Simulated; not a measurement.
# Si2Br: one candidate of a structure search

The task: take a trial cell of Si2Br to zero force and stress.

Computed with an electronic-structure code (DFT PBE, scalar-relativistic, plane waves, PAW, unless a step's input says otherwise).

## 1. Starting point

It takes space group I4/mcm (No. 140, tetragonal). Conventional cell: a = 7.221 Å, b = 7.221 Å, c = 6.261 Å, α = 90.00°, β = 90.00°, γ = 90.00°. Si (site symmetry m2m) is surrounded by 4 Br at 3.10 Å and 3 Si at 3.48 to 3.53 Å. Br (site symmetry 422) has 8 Si at 3.10 Å and 2 Br at 3.13 Å as nearest neighbours.

Coordinates:

```cif
data_structure
_symmetry_space_group_name_H-M 'I4/mcm'
_symmetry_Int_Tables_number 140
_cell_length_a 7.2209
_cell_length_b 7.2209
_cell_length_c 6.2610
_cell_angle_alpha 90.000
_cell_angle_beta 90.000
_cell_angle_gamma 90.000
_cell_volume 326.46
loop_
_atom_site_label
_atom_site_type_symbol
_atom_site_symmetry_multiplicity
_atom_site_Wyckoff_symbol
_atom_site_fract_x
_atom_site_fract_y
_atom_site_fract_z
_atom_site_occupancy
Si1 Si 8 h 0.17040 0.67040 0.00000 1
Br1 Br 4 a 0.00000 0.00000 0.25000 1
```

A structure generator made this guess: species swapped into a database cell of Zr2Co (I4/mcm, No. 140), with Si on the Zr sites and Br on the Co sites. The dimensions are guesses.

## 2. Probe: one point on a coarse mesh

File input.yaml:

```yaml
crystal:
  lattice:
    - [-3.610456, 3.610456, 3.13049924]
    - [3.610456, -3.610456, 3.13049924]
    - [3.610456, 3.610456, -3.13049924]
  atoms:
    - { symbol: Si, position: [0.67039999, 0.17039999, 0.84079999] }
    - { symbol: Si, position: [0.17039999, 0.32960001, 0.5] }
    - { symbol: Si, position: [0.32960001, 0.82960001, 0.15920001] }
    - { symbol: Si, position: [0.82960001, 0.67039999, 0.5] }
    - { symbol: Br, position: [0.25, 0.25, 0.0] }
    - { symbol: Br, position: [0.75, 0.75, 0.0] }
basis:
  ecutwfc: 420
kpoints:
  mp_grid: { grid: [4, 4, 4] }
hamiltonian:
  xc: pbe
scf:
  occupations: { method: gaussian, width: 0.1 }
  lower_state_search: "off"
output:
  forces: true
  stress: true
  eigenvalues: true
```

The run is started by

```sh
$ dft run input.yaml --threads 1 --pin off --max-ram 2560MiB --backend cpu --events-out ev --progress --plain --runs-dir out
```

Standard output, cut to the lines that bear on the results:

```text
[...]
SCF converged after 6 iterations
Free energy (F): -8101.992859 eV
[...]
E sigma→0 (E₀):  -8101.984373 eV
Entropy (-TS):   -0.016972 eV (-2.829 meV/atom)
Fermi energy:    4.776715 eV
[...]
--- Forces (eV/Å), atoms counted from 1 ---
  atom   1  Si    -0.13493774    -0.13493774     0.00000000
  atom   2  Si     0.13493774    -0.13493774    -0.00000000
  atom   3  Si     0.13493774     0.13493774     0.00000000
  atom   4  Si    -0.13493774     0.13493774    -0.00000000
  atom   5  Br    -0.00000000     0.00000000     0.00000000
  atom   6  Br     0.00000000    -0.00000000     0.00000000
[...]
--- Stress (GPa, compression-positive) ---
       -7.413109       0.000000       0.000000
        0.000000      -7.413109       0.000000
        0.000000       0.000000      -1.125393
  P = ⅓ Tr σ = -5.3172 GPa (-53.172 kbar)
--- Band table (eV; the first three rows and the last of 13) ---
  k-point 0: bands = ["-11.7107", "-10.6846", "-3.2526", "-1.7711", "-1.6408", "-1.6283", "-1.6283", "-0.1968", "-0.1968", "0.0846", "0.0846", "2.8462", "3.2488", "4.3165", "4.7196", "5.1471", "5.1471", "5.8709", "5.9728", "5.9728", "7.3313"]
[...]
```

Run time: 1.6 s. Hardware: 1 thread of Intel Xeon 6975P-C (Granite Rapids), shared host; peak memory 0.41 GiB.

Read-out: pressure -5.3 GPa, largest force 0.19 eV/Å, gap on this mesh none (metal). A guess like this is first relaxed loosely on the coarse mesh.

[end of part 1 of 3]
